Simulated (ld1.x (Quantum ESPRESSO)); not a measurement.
# A PAW potential for Tb, from input to tests

Aim: build the potential from the settings below, then test how well it stands in for the atom: other configurations, scattering, ghost states and the plane-wave cutoff that it needs.

Method: ld1.x (Quantum ESPRESSO) 7.5, PBEsol, scalar-relativistic.

## (1) The design

Typed settings, in words:

```json
{
 "element": "terbium (Tb, Z = 65)",
 "type": "PAW",
 "frozen core": "[Kr] 4d10",
 "valence charge": "19",
 "reference configuration": "4f9 5s2 5p6 5d0 6s0 6p0 (charge +2)",
 "partial waves": "5s (bound): rcut 1.70, rcutus 1.95 bohr; 6s (bound, empty): rcut 1.70, rcutus 1.95 bohr; 5p (bound): rcut 2.25, rcutus 3.05 bohr; 6p (bound, empty): rcut 2.25, rcutus 3.05 bohr; 5d (bound, empty): rcut 2.45, rcutus 2.65 bohr; 5d channel at 2.25 Ry: rcut 2.45, rcutus 2.65 bohr; 4f (bound): rcut 0.85, rcutus 1.15 bohr; 4f channel at -0.2 Ry: rcut 0.85, rcutus 1.15 bohr",
 "local potential": "all-electron potential smoothed inside 0.85 bohr (lloc = -1)",
 "core correction": "not asked for",
 "augmentation charge": "PSQ, inside the norm-conserving radii"
}
```

The nodes and maxima of the atom's own shells, from an earlier all-electron run, set the scale for the radii.

All-electron outer shells of the reference configuration (PBEsol, scalar-relativistic, ld1.x):

| shell | level (eV) | outermost node (bohr) | outermost maximum (bohr) |
| --- | --- | --- | --- |
| 4p | -293.80 | 0.28 | 0.53 |
| 4d | -160.56 | 0.26 | 0.55 |
| 5s | -61.46 | 0.64 | 1.18 |
| 5p | -38.72 | 0.69 | 1.35 |
| 4f | -16.85 | – | 0.56 |
| 6s | -14.15 | 1.58 | 3.08 |
| 5d | -13.52 | 0.78 | 1.94 |
| 6p | -9.90 | 1.88 | 3.81 |

## (2) Generation

Input file Tb.in:

```
 &input
   title='Tb', zed=65., rel=1, dft='PBESOL', iswitch=3,
   config='[Xe] 4f9 5d0 6s0 6p0',
   nld=4, rlderiv=3.30, eminld=-7.0, emaxld=5.0, deld=0.02
 /
 &inputp
   pseudotype=3, lpaw=.true., tm=.true., lloc=-1, rcloc=0.85,
   nlcc=.false.,
   which_augfun='PSQ', rmatch_augfun_nc=.true.,
   file_pseudopw='Tb.UPF', file_wfcaegen='ae.wfc', file_wfcncgen='nc.wfc', file_beta='beta', file_chi='chi', file_wfcusgen='us.wfc'
 /
8
5S  1  0   2.00   0.00  1.70  1.95  0.0
6S  2  0   0.00   0.00  1.70  1.95  0.0
5P  2  1   6.00   0.00  2.25  3.05  0.0
6P  3  1   0.00   0.00  2.25  3.05  0.0
5D  3  2   0.00   0.00  2.45  2.65  0.0
5D  3  2   0.00   2.25  2.45  2.65  0.0
4F  4  3   9.00   0.00  0.85  1.15  0.0
4F  4  3   0.00  -0.20  0.85  1.15  0.0
 &test
   configts(1)='4f9 5s2 5p6 5d0 6s0 6p0'
 /
```

Command:

```
ld1.x < Tb.in > Tb.out
```

The output, Tb.out (without the banner and most projector matrices):

```text
     Program LD1 v.7.5
     --------------------------- All-electron run ----------------------------

     Tb
     scalar relativistic calculation

     atomic number is 65.00
     dft =PBESOL   lsd =0 sic =0 latt =0  beta=0.20 tr2=1.0E-14
     Exchange-correlation= PBESOL
                           (   1   4  10   8   0   0   0)
     mesh =1263 r(mesh) =  99.54529 a.u. xmin = -7.00 dx = 0.01250
     1 Ry =  13.60569312 eV, c = 137.03599908

     n l     nl                  e(Ry)          e(Ha)          e(eV)
     1 0     1S 1( 2.00)     -3811.2543     -1905.6271    -51854.7560
     2 0     2S 1( 2.00)      -632.6497      -316.3248     -8607.6373
     2 1     2P 1( 6.00)      -562.3217      -281.1609     -7650.7769
     3 0     3S 1( 2.00)      -141.0828       -70.5414     -1919.5294
     3 1     3P 1( 6.00)      -119.3985       -59.6992     -1624.4988
     4 0     4S 1( 2.00)       -28.7320       -14.3660      -390.9182
     4 1     4P 1( 6.00)       -21.5937       -10.7969      -293.7977
     3 2     3D 1(10.00)       -91.1415       -45.5708     -1240.0435
     5 0     5S 1( 2.00)        -4.5173        -2.2587       -61.4610
     5 1     5P 1( 6.00)        -2.8457        -1.4229       -38.7178
     4 2     4D 1(10.00)       -11.8009        -5.9005      -160.5601
     4 3     4F 1( 9.00)        -1.2386        -0.6193       -16.8514
     5 2     5D 1( 0.00)        -0.9939        -0.4969       -13.5226
     6 0     6S 1( 0.00)        -1.0402        -0.5201       -14.1528
     6 1     6P 1( 0.00)        -0.7276        -0.3638        -9.9002

     final scf error:  5.4E-15 reached in  33 iterations

     Etot =  -23408.736860 Ry,  -11704.368430 Ha, -318492.090120 eV

     Ekin =   25195.218622 Ry,   12597.609311 Ha,  342798.412735 eV
     Encl =  -57154.581286 Ry,  -28577.290643 Ha, -777627.693555 eV
     Eh   =    9053.923089 Ry,    4526.961544 Ha,  123184.899108 eV
     Exc  =    -503.297285 Ry,    -251.648642 Ha,   -6847.708408 eV

     normalization and overlap integrals

     s(1S/1S) =  1.000000  <r> =   0.0215  <r2> =    0.0006  r(max) =   0.0136
     s(2S/2S) =  1.000000  <r> =   0.0915  <r2> =    0.0099  r(max) =   0.0772
     s(2P/2P) =  1.000000  <r> =   0.0809  <r2> =    0.0080  r(max) =   0.0632
     s(3S/3S) =  1.000000  <r> =   0.2395  <r2> =    0.0655  r(max) =   0.2205
     s(3P/3P) =  1.000000  <r> =   0.2382  <r2> =    0.0657  r(max) =   0.2150
     s(4S/4S) =  1.000000  <r> =   0.5416  <r2> =    0.3312  r(max) =   0.5031
     s(4P/4P) =  1.000000  <r> =   0.5739  <r2> =    0.3747  r(max) =   0.5289
     s(3D/3D) =  1.000000  <r> =   0.2166  <r2> =    0.0551  r(max) =   0.1761
     s(5S/5S) =  1.000000  <r> =   1.3248  <r2> =    1.9756  r(max) =   1.1772
     s(5P/5P) =  1.000000  <r> =   1.5596  <r2> =    2.7622  r(max) =   1.3507
     s(4D/4D) =  1.000000  <r> =   0.6241  <r2> =    0.4524  r(max) =   0.5491
     s(4F/4F) =  1.000000  <r> =   0.8929  <r2> =    1.0814  r(max) =   0.5561
     s(5D/5D) =  1.000000  <r> =   2.4689  <r2> =    7.1471  r(max) =   1.9408
     s(6S/6S) =  1.000000  <r> =   3.4291  <r2> =   13.1496  r(max) =   3.0821
     s(6P/6P) =  1.000000  <r> =   4.2379  <r2> =   20.1163  r(max) =   3.8118

     ------------------------ End of All-electron run ------------------------

     --------------------- Generating PAW atomic setup --------------------

      Generating local potential from pseudized AE potential:
      Matching radius rcloc =   0.8500

      Local pseudo, rcloc= 0.840 Estimated cut-off energy=    34.79 Ry

      Computing core charge for PAW:

       r > 0.79 : true rho core
       r < 0.79 : rho core = a sin(br)/r    a=  46.21  b=   3.33

      Integrated core pseudo-charge :  14.78
      Wfc-us  5S rcutus= 1.965  Estimated cut-off energy=    13.96 Ry
      Wfc-us  6S rcutus= 1.965  Estimated cut-off energy=    27.66 Ry
      Wfc-us  5P rcutus= 3.082  Estimated cut-off energy=     9.37 Ry
      Wfc-us  6P rcutus= 3.082  Estimated cut-off energy=     7.30 Ry
      Wfc-us  5D rcutus= 2.653  Estimated cut-off energy=    16.30 Ry
      Wfc-us  5D rcutus= 2.653  Estimated cut-off energy=    14.54 Ry
      Wfc-us  4F rcutus= 1.163  Estimated cut-off energy=   116.66 Ry
      Wfc-us  4F rcutus= 1.163  Estimated cut-off energy=   127.72 Ry

     Required augmentation: PSQ   radius:    3.050000

     Q pseudized with Bessel functions
     Expected ecutrho=     814.1426 due to l1=  2   l2=  3

     Estimated PAW energy = -719.356482 Ryd

     The PAW screened D coefficients
    26.07538    12.76721     0.00000     0.00000     0.00000     0.00000
     0.00000     0.00000
    12.76721     6.29268     0.00000     0.00000     0.00000     0.00000
     0.00000     0.00000
     0.00000     0.00000    -0.87984    -0.49413     0.00000     0.00000
     0.00000     0.00000
     0.00000     0.00000    -0.49413     0.07932     0.00000     0.00000
     0.00000     0.00000
     0.00000     0.00000     0.00000     0.00000     0.25243     0.10887
     0.00000     0.00000
     0.00000     0.00000     0.00000     0.00000     0.10887     0.44643
     0.00000     0.00000
     0.00000     0.00000     0.00000     0.00000     0.00000     0.00000
    -2.25123    -1.21186
     0.00000     0.00000     0.00000     0.00000     0.00000     0.00000
    -1.21186    -0.63452

     The PAW descreened D coefficients (US)
     2.77001     0.79750     0.00000     0.00000     0.00000     0.00000
     0.00000     0.00000
     0.79750     0.82882     0.00000     0.00000     0.00000     0.00000
     0.00000     0.00000
     0.00000     0.00000     5.93292     2.96389     0.00000     0.00000
     0.00000     0.00000
     0.00000     0.00000     2.96389     1.76741     0.00000     0.00000
     0.00000     0.00000
     0.00000     0.00000     0.00000     0.00000     2.23715     1.32356
     0.00000     0.00000
     0.00000     0.00000     0.00000     0.00000     1.32356     5.34977
     0.00000     0.00000
     0.00000     0.00000     0.00000     0.00000     0.00000     0.00000
    19.28784    12.27697
     0.00000     0.00000     0.00000     0.00000     0.00000     0.00000
    12.27697     7.80926

     ------------------- End of pseudopotential generation -------------------

     [... the all-electron block is printed once more ...]


     Computing logarithmic derivative in   3.30152
     Computing logarithmic derivative in   3.30152
     Computing the partial wave expansion
     R is outside the sphere for l=    0 j= 0.00
     R is outside the sphere for l=    0 j= 0.00
     R is outside the sphere for l=    1 j= 0.00
     R is outside the sphere for l=    1 j= 0.00
     R is outside the sphere for l=    2 j= 0.00
     R is outside the sphere for l=    2 j= 0.00
     R is outside the sphere for l=    3 j= 0.00
     R is outside the sphere for l=    3 j= 0.00

     ---------------------- Testing the pseudopotential ----------------------

     Tb
     scalar relativistic calculation

     atomic number is 65.00   valence charge is 19.00
     dft = SLA  PW   PSX  PSC   lsd =0 sic =0 latt =0  beta=0.20 tr2=1.0E-14
     mesh =1263 r(mesh) =  99.54529 xmin = -7.00 dx = 0.01250

     n l     nl             e AE (Ry)        e PS (Ry)    De AE-PS (Ry)
     4 3     4F   1( 9.00)       -1.23856       -1.23855       -0.00001
     1 0     5S   1( 2.00)       -4.51730       -4.51730        0.00000
     2 1     5P   1( 6.00)       -2.84570       -2.84571        0.00000
     3 2     5D   1( 0.00)       -0.99389       -0.99389        0.00000
     2 0     6S   1( 0.00)       -1.04021       -1.04021       -0.00000
     3 1     6P   1( 0.00)       -0.72765       -0.72766        0.00001

     eps = 1.8E-15  iter =  7

     Etot =  -23408.736860 Ry,  -11704.368430 Ha, -318492.090120 eV
     Etotps =  -719.356411 Ry,    -359.678205 Ha,   -9787.342574 eV

     Ekin =     492.548650 Ry,     246.274325 Ha,    6701.465777 eV
     Encl =    -934.968815 Ry,    -467.484407 Ha,  -12720.898774 eV
     Ehrt =     226.361054 Ry,     113.180527 Ha,    3079.799031 eV
     Ecxc =    -503.297300 Ry,    -251.648650 Ha,   -6847.708608 eV

     ---------------------- End of pseudopotential test ----------------------
```

Run time: 3.3 s. Hardware: 1 thread of Neoverse-V1, shared host. This counts the later configuration tests of the new file too.

Partial waves on a coarse radial grid (AE all-electron, PS pseudo):

```
r (bohr)    6s AE    6s PS    6p AE    6p PS
   0.152  -0.1200  -0.1846  -0.1036  -0.0009
   0.305   0.0759  -0.3472   0.0534  -0.0036
   0.458   0.1912  -0.4673   0.1643  -0.0072
   0.610   0.0224  -0.5330   0.0660  -0.0108
   0.762  -0.1810  -0.5420  -0.0890  -0.0131
   0.915  -0.3006  -0.4991  -0.2109  -0.0126
   1.068  -0.3212  -0.4147  -0.2741  -0.0080
   1.220  -0.2675  -0.3032  -0.2830   0.0022
   1.372  -0.1683  -0.1771  -0.2510   0.0188
   1.525  -0.0463  -0.0460  -0.1909   0.0427
   1.678   0.0808   0.0820  -0.1141   0.0739
   1.830   0.2011   0.2014  -0.0298   0.1119
   1.982   0.3091   0.3091   0.0564   0.1559
   2.135   0.4021   0.4021   0.1405   0.2049
   2.288   0.4780   0.4780   0.2193   0.2570
   2.440   0.5368   0.5368   0.2902   0.3097
   2.592   0.5802   0.5802   0.3530   0.3613
   2.745   0.6098   0.6098   0.4076   0.4101
   2.898   0.6271   0.6271   0.4535   0.4539
   3.050   0.6337   0.6337   0.4907   0.4907
   3.202   0.6316   0.6316   0.5200   0.5200
   3.355   0.6218   0.6218   0.5419   0.5419
   3.508   0.6060   0.6060   0.5568   0.5568
   3.660   0.5855   0.5855   0.5652   0.5652
   3.812   0.5613   0.5613   0.5679   0.5679
   3.965   0.5341   0.5341   0.5656   0.5656
```

## (3) Transferability test

Input file Tb.test.in:

```
 &input
   title='Tb', zed=65., rel=1, dft='PBESOL', iswitch=2,
   config='[Xe] 4f9 5d0 6s0 6p0'
 /
 &test
   file_pseudo='Tb.UPF', nconf=8,
   configts(1)='4f9 5s2 5p6 5d0 6s0 6p0',
   configts(2)='4f9 5s2 5p6 5d0 6s2 6p0',
   configts(3)='4f9 5s2 5p6 5d0 6s1 6p0',
   configts(4)='4f8 5s2 5p6 5d0 6s0 6p0',
   configts(5)='4f9 5s2 5p6 5d0 6s0 6p2',
   configts(6)='4f9 5s2 5p6 5d1 6s1 6p0',
   configts(7)='4f9 5s1 5p6 5d0 6s2 6p0',
   configts(8)='4f9 5s2 5p5 5d0 6s2 6p0'
 /
```

Command:

```
ld1.x < Tb.test.in > Tb.test.out
```

Tb.test.out, the pseudopotential blocks, each with the warnings that came before it:

```text
     ---------------------- Testing the pseudopotential ----------------------

     Tb
     scalar relativistic calculation

     atomic number is 65.00   valence charge is 19.00
     dft =SLA  PW   PSX  PSC   lsd =0 sic =0 latt =0  beta=0.20 tr2=1.0E-14
     mesh =1263 r(mesh) =  99.54529 xmin = -7.00 dx = 0.01250

     n l     nl             e AE (Ry)        e PS (Ry)    De AE-PS (Ry)
     4 3     4F   1( 9.00)       -1.23856       -1.23855       -0.00001
     1 0     5S   1( 2.00)       -4.51730       -4.51730        0.00000
     2 1     5P   1( 6.00)       -2.84570       -2.84571        0.00000
     3 2     5D   1( 0.00)       -0.99389       -0.99389        0.00000
     2 0     6S   1( 0.00)       -1.04021       -1.04021       -0.00000
     3 1     6P   1( 0.00)       -0.72765       -0.72766        0.00001

     eps = 5.0E-15  iter = 20

     Etot =  -23408.736860 Ry,  -11704.368430 Ha, -318492.090118 eV
     Etotps =  -719.356411 Ry,    -359.678206 Ha,   -9787.342581 eV

     Ekin =     492.548650 Ry,     246.274325 Ha,    6701.465776 eV
     Encl =    -934.968815 Ry,    -467.484408 Ha,  -12720.898783 eV
     Ehrt =     226.361054 Ry,     113.180527 Ha,    3079.799034 eV
     Ecxc =    -503.297300 Ry,    -251.648650 Ha,   -6847.708608 eV

     ---------------------- End of pseudopotential test ----------------------

     ---------------------- Testing the pseudopotential ----------------------

     Tb
     [...]
     n l     nl             e AE (Ry)        e PS (Ry)    De AE-PS (Ry)
     4 3     4F   1( 9.00)       -0.22576       -0.22678        0.00103
     1 0     5S   1( 2.00)       -3.49275       -3.49278        0.00004
     2 1     5P   1( 6.00)       -1.82673       -1.82668       -0.00005
     3 2     5D   1( 0.00)       -0.09690       -0.09695        0.00006
     2 0     6S   1( 2.00)       -0.27360       -0.27360        0.00000
     3 1     6P   1( 0.00)       -0.08480       -0.08495        0.00015

     eps = 3.5E-15  iter =156

     Etot =  -23410.029872 Ry,  -11705.014936 Ha, -318509.682433 eV
     Etotps =  -720.649885 Ry,    -360.324942 Ha,   -9804.941183 eV
     dEtot_ae =      -1.293011 Ry
     dEtot_ps =      -1.293473 Ry,   Delta E=       0.000462 Ry

     [...]
     ---------------------- End of pseudopotential test ----------------------

     ---------------------- Testing the pseudopotential ----------------------

     Tb
     [...]
     n l     nl             e AE (Ry)        e PS (Ry)    De AE-PS (Ry)
     4 3     4F   1( 9.00)       -0.69342       -0.69397        0.00056
     1 0     5S   1( 2.00)       -3.96553       -3.96551       -0.00002
     2 1     5P   1( 6.00)       -2.29830       -2.29823       -0.00007
     3 2     5D   1( 0.00)       -0.51242       -0.51238       -0.00004
     2 0     6S   1( 1.00)       -0.64166       -0.64163       -0.00003
     3 1     6P   1( 0.00)       -0.39401       -0.39409        0.00007

     eps = 7.0E-15  iter = 28

     Etot =  -23409.575763 Ry,  -11704.787881 Ha, -318503.503969 eV
     Etotps =  -720.195609 Ry,    -360.097804 Ha,   -9798.760444 eV
     dEtot_ae =      -0.838903 Ry
     dEtot_ps =      -0.839198 Ry,   Delta E=       0.000295 Ry

     [...]
     ---------------------- End of pseudopotential test ----------------------

     BEWARE! Errors in PS-KS equations
     Warning: n=1, l=0 expected 0 nodes, found 1
     Warning: n=2, l=1 expected 0 nodes, found 1
     Warning: n=3, l=1 expected 1 nodes, found 5
     ---------------------- Testing the pseudopotential ----------------------

     Tb
     [...]
     n l     nl             e AE (Ry)        e PS (Ry)    De AE-PS (Ry)
     4 3     4F   1( 8.00)       -2.51896       -4.49752        1.97856  !
     1 0     5S   1( 2.00)       -5.62572       -8.50675        2.88103  !
     2 1     5P   1( 6.00)       -3.87932       -3.87932        0.00000
     3 2     5D   1( 0.00)       -1.81811       -1.81811        0.00000
     2 0     6S   1( 0.00)       -1.66302       -1.57099       -0.09203  !
     3 1     6P   1( 0.00)       -1.25860       -1.25860        0.00000

     eps = 8.6E-16  iter = 12

     Etot =  -23406.874176 Ry,  -11703.437088 Ha, -318466.747008 eV
     Etotps =  -536.365703 Ry,    -268.182851 Ha,   -7297.627157 eV
     dEtot_ae =       1.862684 Ry
     dEtot_ps =     182.990708 Ry,   Delta E=    -181.128024 Ry

     [...]
     ---------------------- End of pseudopotential test ----------------------
```

5 tests gave no usable energy difference (4f8 5s2 5p6 5d0 6s0 6p0; 4f9 5s2 5p6 5d0 6s0 6p2; 4f9 5s2 5p6 5d1 6s1 6p0; 4f9 5s1 5p6 5d0 6s2 6p0; others); the test run stopped with "negative rho".

Excitation and ionisation energies from 4f9 5s2 5p6 5d0 6s0 6p0, with the error of the potential.

```tsv
valence configuration	charge	ΔE all-electron (eV)	error AE − PS (meV)
4f9 5s2 5p6 5d0 6s2 6p0	0	-17.592	+6.3
4f9 5s2 5p6 5d0 6s1 6p0	+1	-11.414	+4.0
```

## (4) Does it scatter like the atom?

Taken from the files of the generation run. The phase is arctan(r·u′/u) with u = r·R, unwrapped, with energies in Ry. A pole is an energy at which the radial function vanishes at the test radius. The pseudo phase is shifted by a multiple of π to meet the all-electron one at the reference energy. Levels narrower than the energy grid can be missing from the poles. Left out: s, where the overlap operator is not positive , so their phases aren't trusted. The last column is the largest difference on the grid between −1 and +1 Ry.

```tsv
channel	radius (bohr)	reference (Ry)	poles AE	poles PS	window around the reference with phases within 0.05 rad (Ry)	largest difference near zero (rad)
p	3.30	-0.73	-2.79, 1.56	-2.79, 1.30	below 1.7	0.021
d	3.30	-0.99	-0.58, 3.53	-0.58, 3.10, 3.86	below 1.0	0.026
f	3.30	-1.24	-1.22, 1.79	-1.22, 1.79	the whole range	0.000
```

Phases (rad) along the scan:

```
E (Ry)    d AE    d PS    p AE    p PS
 -7.00   1.448   1.448   1.443   1.444
 -6.48   1.442   1.442   1.437   1.437
 -5.96   1.435   1.435   1.429   1.429
 -5.44   1.428   1.428   1.420   1.419
 -4.92   1.419   1.418   1.408   1.408
 -4.40   1.407   1.407   1.393   1.392
 -3.88   1.393   1.392   1.370   1.370
 -3.36   1.373   1.373   1.325   1.324
 -2.84   1.345   1.345  -1.381  -1.381
 -2.32   1.299   1.298  -1.784  -1.785
 -1.80   1.198   1.197  -1.865  -1.866
 -1.28   0.653   0.650  -1.995  -1.996
 -0.76  -1.446  -1.447  -2.371  -2.371
 -0.24  -1.701  -1.703  -3.734  -3.747
  0.28  -1.863  -1.870  -4.412  -4.429
  0.80  -2.213  -2.239  -4.596  -4.618
  1.32  -3.647  -3.689  -4.684  -4.716
  1.84  -4.385  -4.388  -4.742  -4.801
  2.36  -4.566  -4.566  -4.794  -4.933
  2.88  -4.649  -4.658  -4.855  -5.494
  3.40  -4.701  -7.794  -4.949  -7.406
  3.92  -4.744  -7.859  -5.182  -7.686
  4.44  -4.785  -7.897  -6.322  -7.772
  4.96  -4.837  -7.935  -7.423  -7.819
```

## (5) Plane-wave convergence, by spherical Bessel functions

This step uses the generator's waves and projectors in a separate script. Basis: spherical Bessel functions vanishing at 20 bohr, q² up to the cutoff; potential fixed at the reference.

No cutoffs are read. The overlap operator is not positive in s (lowest eigenvalue -1.084), so the test is not defined there. Ghost test: ghost state, bound below the all-electron valence or empty levels of the same l: p at -98.7 eV (s not tested).

## (6) What came out

| quantity | value |
| --- | --- |
| cutoffs | not determined |
| bound ghosts | p at -98.68 eV |
| largest test error (AE − PS) | +6.3 meV, for 4f9 5s2 5p6 5d0 6s2 6p0 (5 tests unsolved) |
| largest phase difference near zero energy, channels read | 0.026 rad |
| lowest eigenvalue of the overlap (Bessel basis) | -1.084 (s) |
| density cutoff estimated by the generator | 814 Ry |

It has a bound ghost (p), a state that the atom doesn't have, and that rules the file out. The overlap operator is not positive definite in s, so a plane-wave run would break down once the basis is large enough. By total energies transferability is good where solved: the largest error is 6.3 meV on 17.6 eV, for 4f9 5s2 5p6 5d0 6s2 6p0. Atomic tests can pass in spite of a ghost, since they solve only for the levels asked. The test run broke off, so later configurations gave nothing; the verdict rests on few tests. No cutoffs are read. 
